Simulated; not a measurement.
# C2H8AsN: shift of H11 from N4 to As3, part 3 of 4

Wanted: the energy profile along the shift of H11 from N4 to As3, from relaxed end points and a band of images. SMILES of the start: CC[AsH]N.

RKS PBE-D4/def2-SVP. Earlier steps stand in the parts before.

### 10 The band again, with other settings

crystal.atoms is end A as relaxed above, and neb.final_atoms is end B, turned to lie on A. With 9 inner images the band has 11 in all. The start path is listed, through a guess of the saddle.

The input, input.yaml:

```yaml
crystal:
  periodic: [false, false, false]
  atoms:
    - { symbol: C, position_ang: [-0.068047, 1.869932, -0.162923] }
    - { symbol: C, position_ang: [-0.562412, 0.425728, -0.128272] }
    - { symbol: As, position_ang: [0.864461, -0.888222, -0.596286] }
    - { symbol: "N", position_ang: [-0.054999, -2.4029, 0.033085] }
    - { symbol: H, position_ang: [-0.891091, 2.585637, 0.042933] }
    - { symbol: H, position_ang: [0.722287, 2.051673, 0.595101] }
    - { symbol: H, position_ang: [0.357572, 2.136421, -1.153292] }
    - { symbol: H, position_ang: [-0.969496, 0.153122, 0.86714] }
    - { symbol: H, position_ang: [-1.373585, 0.252415, -0.865286] }
    - { symbol: H, position_ang: [1.727482, -0.522474, 0.65165] }
    - { symbol: H, position_ang: [0.408395, -3.253821, -0.308626] }
    - { symbol: H, position_ang: [-0.083666, -2.46271, 1.058678] }
basis:
  gaussian: { orbitals: def2-SVP }
hamiltonian:
  xc: pbe
  dispersion: d4
neb:
  order_check: false
  images: 9
  f_tol: 0.05
  max_iterations: 60
  optimiser: fire
  climbing: true
  final_atoms:
    - { symbol: C, position_ang: [0.02812896, 1.68034145, -0.3384442] }
    - { symbol: C, position_ang: [-0.69735667, 0.40142415, 0.06966095] }
    - { symbol: As, position_ang: [0.44407692, -1.17586094, 0.12692472] }
    - { symbol: "N", position_ang: [-0.51144527, -2.47530314, 0.72988473] }
    - { symbol: H, position_ang: [-0.67384021, 2.53906059, -0.36105103] }
    - { symbol: H, position_ang: [0.84159743, 1.93778898, 0.37095683] }
    - { symbol: H, position_ang: [0.47901536, 1.59700023, -1.34914316] }
    - { symbol: H, position_ang: [-1.14435623, 0.46793201, 1.08240964] }
    - { symbol: H, position_ang: [-1.52088888, 0.13924702, -0.62530934] }
    - { symbol: H, position_ang: [1.70315654, -0.64293198, 0.87999355] }
    - { symbol: H, position_ang: [1.06543241, -1.18769545, -1.30496093] }
    - { symbol: H, position_ang: [0.06338064, -3.33620192, 0.75298025] }
  initial_path:
    images:
      - { positions_ang: [[-0.068047, 1.869932, -0.162923], [-0.562412, 0.425728, -0.128272], [0.864461, -0.888222, -0.596286], [-0.054999, -2.4029, 0.033085], [-0.891091, 2.585637, 0.042933], [0.722287, 2.051673, 0.595101], [0.357572, 2.136421, -1.153292], [-0.969496, 0.153122, 0.86714], [-1.373585, 0.252415, -0.865286], [1.727482, -0.522474, 0.65165], [0.408395, -3.253821, -0.308626], [-0.083666, -2.46271, 1.058678]] }
      - { positions_ang: [[-0.05545215, 1.84314255, -0.19139498], [-0.56783261, 0.4184039, -0.10676645], [0.85662246, -0.89850739, -0.51744061], [-0.06922511, -2.383465, 0.14509322], [-0.88693541, 2.57213243, -0.01384971], [0.7288105, 2.05336185, 0.55604895], [0.36234469, 2.07395416, -1.19238207], [-0.96711529, 0.19773825, 0.89378354], [-1.3761967, 0.23445439, -0.83187834], [1.68044802, -0.52507357, 0.76252921], [0.34481931, -3.05315441, -0.48548743], [0.0266133, -2.58818618, 1.01564666]] }
      - { positions_ang: [[-0.0428573, 1.8163531, -0.21986696], [-0.57325322, 0.41107981, -0.0852609], [0.84878392, -0.90879279, -0.43859521], [-0.08345123, -2.36402999, 0.25710144], [-0.88277982, 2.55862787, -0.07063242], [0.73533401, 2.0550507, 0.51699691], [0.36711738, 2.01148733, -1.23147213], [-0.96473459, 0.24235451, 0.92042708], [-1.3788084, 0.21649379, -0.79847069], [1.63341404, -0.52767314, 0.87340843], [0.28124361, -2.85248783, -0.66234886], [0.13689259, -2.71366235, 0.97261532]] }
      - { positions_ang: [[-0.03026245, 1.78956365, -0.24833895], [-0.57867382, 0.40375571, -0.06375534], [0.84094538, -0.91907818, -0.35974982], [-0.09767734, -2.34459499, 0.36910967], [-0.87862422, 2.5451233, -0.12741513], [0.74185751, 2.05673955, 0.47794486], [0.37189007, 1.94902049, -1.2705622], [-0.96235388, 0.28697076, 0.94707062], [-1.38142011, 0.19853318, -0.76506303], [1.58638006, -0.53027271, 0.98428764], [0.21766792, -2.65182124, -0.83921029], [0.24717189, -2.83913853, 0.92958397]] }
      - { positions_ang: [[-0.0176676, 1.7627742, -0.27681093], [-0.58409443, 0.39643162, -0.04224979], [0.83310684, -0.92936357, -0.28090443], [-0.11190345, -2.32515999, 0.48111789], [-0.87446863, 2.53161874, -0.18419784], [0.74838101, 2.0584284, 0.43889282], [0.37666277, 1.88655366, -1.30965227], [-0.95997318, 0.33158701, 0.97371416], [-1.38403181, 0.18057257, -0.73165538], [1.53934608, -0.53287228, 1.09516686], [0.15409223, -2.45115466, -1.01607172], [0.35745118, -2.96461471, 0.88655263]] }
      - { positions_ang: [[-0.00507275, 1.73598476, -0.30528291], [-0.58951504, 0.38910752, -0.02074424], [0.8252683, -0.93964896, -0.20205904], [-0.12612957, -2.30572499, 0.59312611], [-0.87031304, 2.51811417, -0.24098055], [0.75490452, 2.06011726, 0.39984077], [0.38143546, 1.82408682, -1.34874233], [-0.95759247, 0.37620327, 1.0003577], [-1.38664351, 0.16261197, -0.69824772], [1.49231209, -0.53547185, 1.20604607], [0.09051653, -2.25048807, -1.19293315], [0.46773048, -3.09009089, 0.84352129]] }
      - { positions_ang: [[0.00156759, 1.7248561, -0.31191517], [-0.61108336, 0.39157085, -0.0026632], [0.74903002, -0.98689136, -0.13626228], [-0.20319271, -2.33964062, 0.62047784], [-0.83101848, 2.52230346, -0.26499465], [0.7722431, 2.0356516, 0.39406398], [0.40095144, 1.7786695, -1.3488225], [-0.99494522, 0.39454901, 1.01676809], [-1.41349259, 0.15793898, -0.68366005], [1.53448098, -0.55696388, 1.14083557], [0.28549971, -2.03792955, -1.2153387], [0.38686051, -3.13931309, 0.82541308]] }
      - { positions_ang: [[0.00820794, 1.71372744, -0.31854743], [-0.63265169, 0.39403417, 0.01541784], [0.67279175, -1.03413375, -0.07046553], [-0.28025585, -2.37355625, 0.64782956], [-0.79172391, 2.52649274, -0.28900874], [0.78958168, 2.01118595, 0.3882872], [0.42046742, 1.73325218, -1.34890266], [-1.03229798, 0.41289476, 1.03317848], [-1.44034166, 0.15326599, -0.66907237], [1.57664987, -0.5784559, 1.07562506], [0.48048289, -1.82537102, -1.23774426], [0.30599054, -3.1885353, 0.80730487]] }
      - { positions_ang: [[0.01484828, 1.70259877, -0.32517969], [-0.65422002, 0.3964975, 0.03349887], [0.59655347, -1.08137615, -0.00466878], [-0.35731899, -2.40747188, 0.67518128], [-0.75242934, 2.53068202, -0.31302284], [0.80692027, 1.98672029, 0.38251041], [0.4399834, 1.68783487, -1.34898283], [-1.06965073, 0.43124051, 1.04958887], [-1.46719073, 0.148593, -0.65448469], [1.61881876, -0.59994793, 1.01041456], [0.67546606, -1.6128125, -1.26014982], [0.22512057, -3.23775751, 0.78919666]] }
      - { positions_ang: [[0.02148862, 1.69147011, -0.33181195], [-0.67578835, 0.39896082, 0.05157991], [0.5203152, -1.12861855, 0.06112797], [-0.43438213, -2.44138751, 0.70253301], [-0.71313478, 2.53487131, -0.33703694], [0.82425885, 1.96225464, 0.37673362], [0.45949938, 1.64241755, -1.34906299], [-1.10700348, 0.44958626, 1.06599925], [-1.49403981, 0.14392001, -0.63989702], [1.66098765, -0.62143995, 0.94520405], [0.87044924, -1.40025397, -1.28255537], [0.1442506, -3.28697972, 0.77108846]] }
      - { positions_ang: [[0.02812896, 1.68034145, -0.3384442], [-0.69735667, 0.40142415, 0.06966095], [0.44407692, -1.17586094, 0.12692472], [-0.51144527, -2.47530314, 0.72988473], [-0.67384021, 2.53906059, -0.36105103], [0.84159743, 1.93778898, 0.37095683], [0.47901536, 1.59700023, -1.34914316], [-1.14435623, 0.46793201, 1.08240964], [-1.52088888, 0.13924702, -0.62530934], [1.70315654, -0.64293198, 0.87999355], [1.06543241, -1.18769545, -1.30496093], [0.06338064, -3.33620192, 0.75298025]] }
```

Started as:

```sh
dft run input.yaml --threads 2 --pin off --max-ram 3072MiB --backend cpu --events-out ev --progress --plain --runs-dir out
```

Output:

```text
Warning: RAYON_NUM_THREADS=2 ignored (pool sized by the plan → 2); use --threads N
Engine: dft, aarch64-unknown-linux-gnu
Functional definition: PBE
  parameter kappa = 0.804
  parameter beta = 0.06672455060314922
  exchange = pbe_x(kappa = kappa, mu = beta*pi^2/3)
  correlation = pbe_c(beta = beta)
1315 factors; their error is unknown
mean field evaluation 1: about -64496.2224 eV, gradient 8.1e1 eV
mean field evaluation 2: about -64432.1550 eV, gradient 1.6e2 eV
mean field evaluation 4: about -64510.6275 eV, gradient 1.8e1 eV
mean field evaluation 8: about -64511.4051 eV, gradient 1.1e-1 eV
mean field evaluation 16: about -64511.3303 eV, gradient 2.9e-3 eV
mean field -64511.33034520 eV, -2370.7476628360 hartree, gradient 2.0e-5 eV, S^2 0.000000; 0 other end points of the search recorded, 0 dependent functions left out
[... 4 lines left out ...]
mean field -64509.41012750 eV, -2370.6770961368 hartree, gradient 6.9e-5 eV, S^2 0.000000; 0 other end points of the search recorded, 0 dependent functions left out
[... 2 lines left out ...]
NEB end point (image 0): max|allowed force component| = 1.820e-2 eV/Å (the criterion of neb.relax_end_points is 1.000e-2)
NEB end point (image 10): max|allowed force component| = 1.109e-2 eV/Å (the criterion of neb.relax_end_points is 1.000e-2)
[... 1 line left out ...]
mean field -64510.71858272 eV, -2370.7251809793 hartree, gradient 2.5e-5 eV, S^2 0.000000; 0 other end points of the search recorded, 0 dependent functions left out
[... 4 lines left out ...]
mean field -64509.28783025 eV, -2370.6726017959 hartree, gradient 2.3e-5 eV, S^2 0.000000; 0 other end points of the search recorded, 0 dependent functions left out
[... 4 lines left out ...]
mean field -64508.04688091 eV, -2370.6269977488 hartree, gradient 2.1e-5 eV, S^2 0.000000; 0 other end points of the search recorded, 0 dependent functions left out
[... 3 lines left out ...]
mean field -64507.59545802 eV, -2370.6104082634 hartree, gradient 6.6e-5 eV, S^2 0.000000; 0 other end points of the search recorded, 0 dependent functions left out
[... 4 lines left out ...]
mean field -64507.13873185 eV, -2370.5936238863 hartree, gradient 1.4e-5 eV, S^2 0.000000; 1 other end points of the search recorded, 0 dependent functions left out
[... 4 lines left out ...]
mean field -64507.01389850 eV, -2370.5890363456 hartree, gradient 4.8e-5 eV, S^2 0.000000; 1 other end points of the search recorded, 0 dependent functions left out
[... 4 lines left out ...]
mean field -64507.13155011 eV, -2370.5933599625 hartree, gradient 6.4e-5 eV, S^2 0.000000; 1 other end points of the search recorded, 0 dependent functions left out
[... 3 lines left out ...]
mean field -64507.88133045 eV, -2370.6209138818 hartree, gradient 7.8e-6 eV, S^2 0.000000; 0 other end points of the search recorded, 0 dependent functions left out
[... 2 lines left out ...]
[...]
NEB iter   1: max|band force component| = 1.670e1 eV/Å  barrier→ = 4.3068 eV  barrier← = 2.3954 eV  Δτ_max = 0.2000 Å  (377 SCF iters)
NEB iter   2: max|band force component| = 5.799e0 eV/Å  barrier→ = 4.1535 eV  barrier← = 2.2421 eV  Δτ_max = 0.0215 Å  (288 SCF iters)
[... from here on, the SCF cycles and remarks between the steps are left out, and one step in 5 is shown ...]
NEB iter   5: max|band force component| = 2.542e0 eV/Å  barrier→ = 4.0094 eV  barrier← = 2.0981 eV  Δτ_max = 0.0094 Å  (276 SCF iters)
NEB iter  10: max|band force component| = 1.499e0 eV/Å  barrier→ = 3.7947 eV  barrier← = 1.8834 eV  Δτ_max = 0.0451 Å  (278 SCF iters)
NEB iter  15: max|band force component| = 9.185e-1 eV/Å  barrier→ = 3.6406 eV  barrier← = 1.7293 eV  Δτ_max = 0.0042 Å  (272 SCF iters)
NEB iter  20: max|band force component| = 5.738e-1 eV/Å  barrier→ = 3.5976 eV  barrier← = 1.6863 eV  Δτ_max = 0.0161 Å  (277 SCF iters)
NEB iter  25: max|band force component| = 4.067e-1 eV/Å  barrier→ = 3.6720 eV  barrier← = 1.7607 eV  CI = image 6  Δτ_max = 0.0049 Å  (278 SCF iters)
[... 8 lines left out ...]
this run last wrote the band of iteration 60 to <dir>
Error: NEB band did not converge after 60 iterations: max|band force component| = 5.34e-2 eV/Å (threshold 5.0e-2); raise `neb.max_iterations` in a new run, which can start from the last band evaluated (`neb.initial_path`, with `crystal.atoms` and `neb.final_atoms` set to its first and last images), add images, or start from endpoints closer to local minima. Where this run's directory can be resumed (`checkpoint.write`), a resume goes on for up to `neb.max_iterations` more; to start a new run from the last band, take its images' positions from the `neb_iteration` event of iteration 60 (`data.images[].positions_ang`), in the event stream of the run that computed that iteration (not this run's, if it was resumed behind it). With `checkpoint.write`, `steps/00-neb/state/checkpoint.json` in the run directory holds the last saved band, under `neb.evaluated.images[].positions_ang` (a band under a hybrid functional on support functions is neither saved nor resumed: `neb.initial_path` says where its path is): check the last entry of `neb.iterations` there, which is earlier than 60 if that iteration was not saved or its write failed. If the band's step has no `state` directory and holds `state.next`, a write was cut short, and the file is under `state.next` instead (behind a loss of power it can be under `state.prev`)
this run wrote the band of iteration 60 to <dir> as well, whether or not its events were kept: a new run's `neb.initial_path` can list its `images[].positions_ang`
a run's events are kept only if it was started with --events-out <file>, and are in that file
```

Run time: 18 min. Hardware: 2 threads of Arm Neoverse V1, shared host; peak memory 0.19 GiB.

### 11 What the band shows

The run ended unconverged after 60 band iterations. The table shows its last band, which is no minimum-energy path. Images 0 and 10 are the ends. Energies count from image 0; the path length is the program's own measure over all atoms.

| image | path (Å) | energy (eV) | H11–N4 (Å) | H11–As3 (Å) | band force (eV/Å) |
| --- | --- | --- | --- | --- | --- |
| 0 | 0.000 | 0.0000 | 1.03 | 2.43 | - |
| 1 | 0.505 | 0.0148 | 1.03 | 2.42 | 0.017 |
| 2 | 1.013 | 0.0464 | 1.03 | 2.41 | 0.022 |
| 3 | 1.525 | 0.0949 | 1.03 | 2.37 | 0.028 |
| 4 | 2.036 | 0.4362 | 1.04 | 2.13 | 0.053 |
| 5 | 2.545 | 2.1421 | 1.28 | 1.73 | 0.025 |
| 6* | 3.052 | 3.6357 | 1.87 | 1.55 | 0.024 |
| 7 | 3.474 | 2.9413 | 2.27 | 1.52 | 0.023 |
| 8 | 3.894 | 2.1643 | 2.62 | 1.53 | 0.019 |
| 9 | 4.313 | 1.9308 | 2.83 | 1.55 | 0.011 |
| 10 | 4.729 | 1.9114 | 2.88 | 1.56 | - |

The star marks the climbing image.

image, energy (eV) and a bar:
```
        0      0.000 
        1      0.015 
        2      0.046 
        3      0.095 #
        4      0.436 ####
        5      2.142 ##################
        6      3.636 ##############################
        7      2.941 ########################
        8      2.164 ##################
        9      1.931 ################
       10      1.911 ################
```

### 12 Dynamics from the top

It starts at the highest inner image of the first converged band: 200 steps of 0.5 fs at constant energy, with velocities drawn for 300 K.

The input, input.yaml:

```yaml
crystal:
  periodic: [false, false, false]
  atoms:
    - { symbol: C, position_ang: [-0.022014, 1.779376, -0.351719] }
    - { symbol: C, position_ang: [-0.595403, 0.421364, 0.040377] }
    - { symbol: As, position_ang: [0.706682, -1.032097, 0.114129] }
    - { symbol: "N", position_ang: [-0.358755, -2.435983, 0.632081] }
    - { symbol: H, position_ang: [-0.802419, 2.565998, -0.301967] }
    - { symbol: H, position_ang: [0.800657, 2.090287, 0.324928] }
    - { symbol: H, position_ang: [0.379196, 1.774035, -1.385453] }
    - { symbol: H, position_ang: [-1.051438, 0.427351, 1.054032] }
    - { symbol: H, position_ang: [-1.381851, 0.066532, -0.655161] }
    - { symbol: H, position_ang: [1.74732, -0.412037, 1.152188] }
    - { symbol: H, position_ang: [0.409053, -2.040273, -1.023893] }
    - { symbol: H, position_ang: [0.245872, -3.259751, 0.434361] }
basis:
  gaussian: { orbitals: def2-SVP }
hamiltonian:
  xc: pbe
  dispersion: d4
md:
  timestep: 0.5
  n_steps: 200
  ensemble: nve
  temperature: 300.0
  initial_velocities: maxwell_boltzmann
  seed: 6251
```

Started as:

```sh
dft run input.yaml --threads 2 --pin off --max-ram 3072MiB --backend cpu --events-out ev --progress --plain --runs-dir out
```

Output (excerpt; [...] marks lines left out):

```text
Warning: RAYON_NUM_THREADS=2 ignored (pool sized by the plan → 2); use --threads N
[...]
[... 1 set-up line as earlier in the session ...]
[...]
1315 factors; their error is unknown
[...]
mean field -64507.68917004 eV, -2370.6138521168 hartree, gradient 4.1e-5 eV, S^2 0.000000; 0 other end points of the search recorded, 0 dependent functions left out
[...]
reference -64507.68920514 eV, -2370.6138534069 hartree; 30, 30 occupied and 84, 84 virtual orbitals, 1315 factors
[...]
md step    56: t =    28.00 fs  T =  1132.5 K  F+E_penalty+E_count = -64508.96733431 eV  E_kin = 1.463889 eV  conserved = -64507.50344510 eV  (29 SCF iters, 3 dispersion substeps)
md step    57: t =    28.50 fs  T =  1218.3 K  F+E_penalty+E_count = -64509.09814624 eV  E_kin = 1.574834 eV  conserved = -64507.52331243 eV  (29 SCF iters, 3 dispersion substeps)
md step    58: t =    29.00 fs  T =  1553.8 K  F+E_penalty+E_count = -64509.56516008 eV  E_kin = 2.008396 eV  conserved = -64507.55676438 eV  (32 SCF iters, 3 dispersion substeps)
```

### 13 More of the same log: dynamics from the highest image of the converged band

The log, continued (excerpt; [...] marks lines left out):

```text
md step    59: t =    29.50 fs  T =  1784.9 K  F+E_penalty+E_count = -64509.86831931 eV  E_kin = 2.307129 eV  conserved = -64507.56119002 eV  (32 SCF iters, 3 dispersion substeps)
[...]
md step    79: t =    39.50 fs  T =  1994.5 K  F+E_penalty+E_count = -64510.12502755 eV  E_kin = 2.578074 eV  conserved = -64507.54695352 eV  (32 SCF iters, 3 dispersion substeps)
[...]
md step   119: t =    59.50 fs  T =   533.7 K  F+E_penalty+E_count = -64508.22159485 eV  E_kin = 0.689837 eV  conserved = -64507.53175755 eV  (32 SCF iters, 3 dispersion substeps)
[...]
md step   137: t =    68.50 fs  T =  1764.9 K  F+E_penalty+E_count = -64509.81570437 eV  E_kin = 2.281293 eV  conserved = -64507.53441128 eV  (30 SCF iters, 3 dispersion substeps)
md step   138: t =    69.00 fs  T =  1584.3 K  F+E_penalty+E_count = -64509.58009719 eV  E_kin = 2.047816 eV  conserved = -64507.53228088 eV  (30 SCF iters, 3 dispersion substeps)
```

### 14 The log goes on: dynamics from the highest image of the converged band

Output, continued (excerpt; [...] marks lines left out):

```text
md step   139: t =    69.50 fs  T =  1442.1 K  F+E_penalty+E_count = -64509.39562292 eV  E_kin = 1.864063 eV  conserved = -64507.53155973 eV  (30 SCF iters, 3 dispersion substeps)
[...]
md step   154: t =    77.00 fs  T =  1690.5 K  F+E_penalty+E_count = -64509.73271969 eV  E_kin = 2.185111 eV  conserved = -64507.54760854 eV  (30 SCF iters, 3 dispersion substeps)
[...]
Atom 8 at    -1.340031     0.105094    -0.480941 Å, force    -1.050814    -0.456884    -0.312575 eV/Å
Atom 9 at     1.649986    -0.282013     1.433629 Å, force    -1.172874    -1.471732    -0.658908 eV/Å
Atom 10 at    -0.189590    -3.152149    -0.072994 Å, force     7.056780   -10.494225    -7.704009 eV/Å
Atom 11 at    -0.214573    -2.543145     1.350025 Å, force    -0.627572    -1.360756     0.695282 eV/Å
Dipole moment:     0.094164     0.002732     0.115358 e Å
```

Run time: 7.2 min. Hardware: 2 threads of Arm Neoverse V1, shared host; peak memory 0.17 GiB.

### 15 Frames and traces

The trajectory, every 8 steps (energies from step 0):

```csv
time (fs),T (K),potential energy change (meV/atom),total energy change (meV/atom),H11–N4 (Å),H11–As3 (Å)
0.0,300,0.0,0.00,1.87,1.55
4.0,155,15.8,0.14,1.75,1.50
8.0,226,8.2,0.18,1.65,1.60
12.0,928,-67.3,0.31,1.41,1.75
16.0,2175,-201.6,0.38,0.91,2.07
20.0,1904,-172.7,0.12,1.30,2.83
24.0,1468,-125.5,0.25,1.35,3.09
28.0,1133,-87.1,2.57,0.84,2.78
32.0,1035,-79.1,0.15,1.34,3.17
36.0,899,-64.2,0.24,1.39,3.07
40.0,1841,-166.1,-0.10,0.93,2.40
44.0,1315,-109.3,0.03,1.25,1.95
48.0,995,-74.6,0.24,1.32,1.84
52.0,1477,-125.4,1.33,0.87,2.08
56.0,1383,-116.5,0.11,1.33,2.70
60.0,563,-28.1,0.20,1.46,2.97
64.0,1429,-123.6,-1.91,0.97,2.67
68.0,1959,-179.1,-0.40,1.18,2.68
72.0,1453,-123.9,0.26,1.37,2.63
76.0,1502,-128.1,1.31,0.83,2.20
80.0,1197,-96.4,0.26,1.33,2.56
84.0,588,-30.7,0.30,1.41,2.67
88.0,1353,-114.2,-0.79,0.86,2.34
92.0,2121,-196.2,-0.06,1.28,2.67
96.0,1379,-116.0,0.25,1.36,2.74
100.0,1163,-90.9,2.12,0.84,2.34
```

time (fs), T (K) and a bar:
```
      0.0        300 ##
      4.5        157 
      8.5        262 #
     13.0       1327 ###############
     17.5       2578 ##############################
     21.5       1408 ################
     26.0       2183 #########################
     30.5       1644 ##################
     35.0        660 ######
     39.0       2047 #######################
     43.5       1506 #################
     48.0        995 ##########
     52.0       1477 ################
     56.5       1150 ############
     61.0        723 #######
     65.0       1020 ###########
     69.5       1442 ################
     74.0       2300 ###########################
     78.5       2129 ########################
     82.5        449 ####
     87.0       1841 #####################
     91.5       2352 ###########################
     95.5       1325 ##############
    100.0       1163 ############
```

Bonds that form or break, judged by distance (formed within 1.15 times the sum of covalent radii and held on average over 12 fs, broken when stretched by half; pairs already stretched at the start don't count as bonds):

```csv
time (fs),bond,event
17.0,N4–H11,forms
17.5,As3–H11,breaks
```

The last frame stands with the bonds of end A.

### 16 Dynamics from the top

It starts at the highest inner image of the first converged band: 200 steps of 0.5 fs at constant energy, with velocities drawn for 100 K.

input.yaml: that of step 12 with these lines changed.

```diff
@@ -24,4 +24,4 @@
   ensemble: nve
-  temperature: 300.0
+  temperature: 100.0
   initial_velocities: maxwell_boltzmann
-  seed: 6251
+  seed: 6252
```

Started as:

```sh
dft run input.yaml --threads 2 --pin off --max-ram 3072MiB --backend cpu --events-out ev --progress --plain --runs-dir out
```

Output (excerpt; [...] marks lines left out):

```text
Warning: RAYON_NUM_THREADS=2 ignored (pool sized by the plan → 2); use --threads N
[...]
[... 1 set-up line as earlier in the session ...]
[...]
1315 factors; their error is unknown
[...]
mean field -64507.68917004 eV, -2370.6138521168 hartree, gradient 4.1e-5 eV, S^2 0.000000; 0 other end points of the search recorded, 0 dependent functions left out
[...]
reference -64507.68920514 eV, -2370.6138534069 hartree; 30, 30 occupied and 84, 84 virtual orbitals, 1315 factors
[...]
md step    48: t =    24.00 fs  T =   152.9 K  F+E_penalty+E_count = -64507.98949717 eV  E_kin = 0.197590 eV  conserved = -64507.79190670 eV  (32 SCF iters)
[...]
md step    62: t =    31.00 fs  T =   962.0 K  F+E_penalty+E_count = -64509.03681408 eV  E_kin = 1.243504 eV  conserved = -64507.79331049 eV  (31 SCF iters, 3 dispersion substeps)
md step    63: t =    31.50 fs  T =  1044.2 K  F+E_penalty+E_count = -64509.14347998 eV  E_kin = 1.349748 eV  conserved = -64507.79373214 eV  (31 SCF iters, 3 dispersion substeps)
```

[end of part 3 of 4]
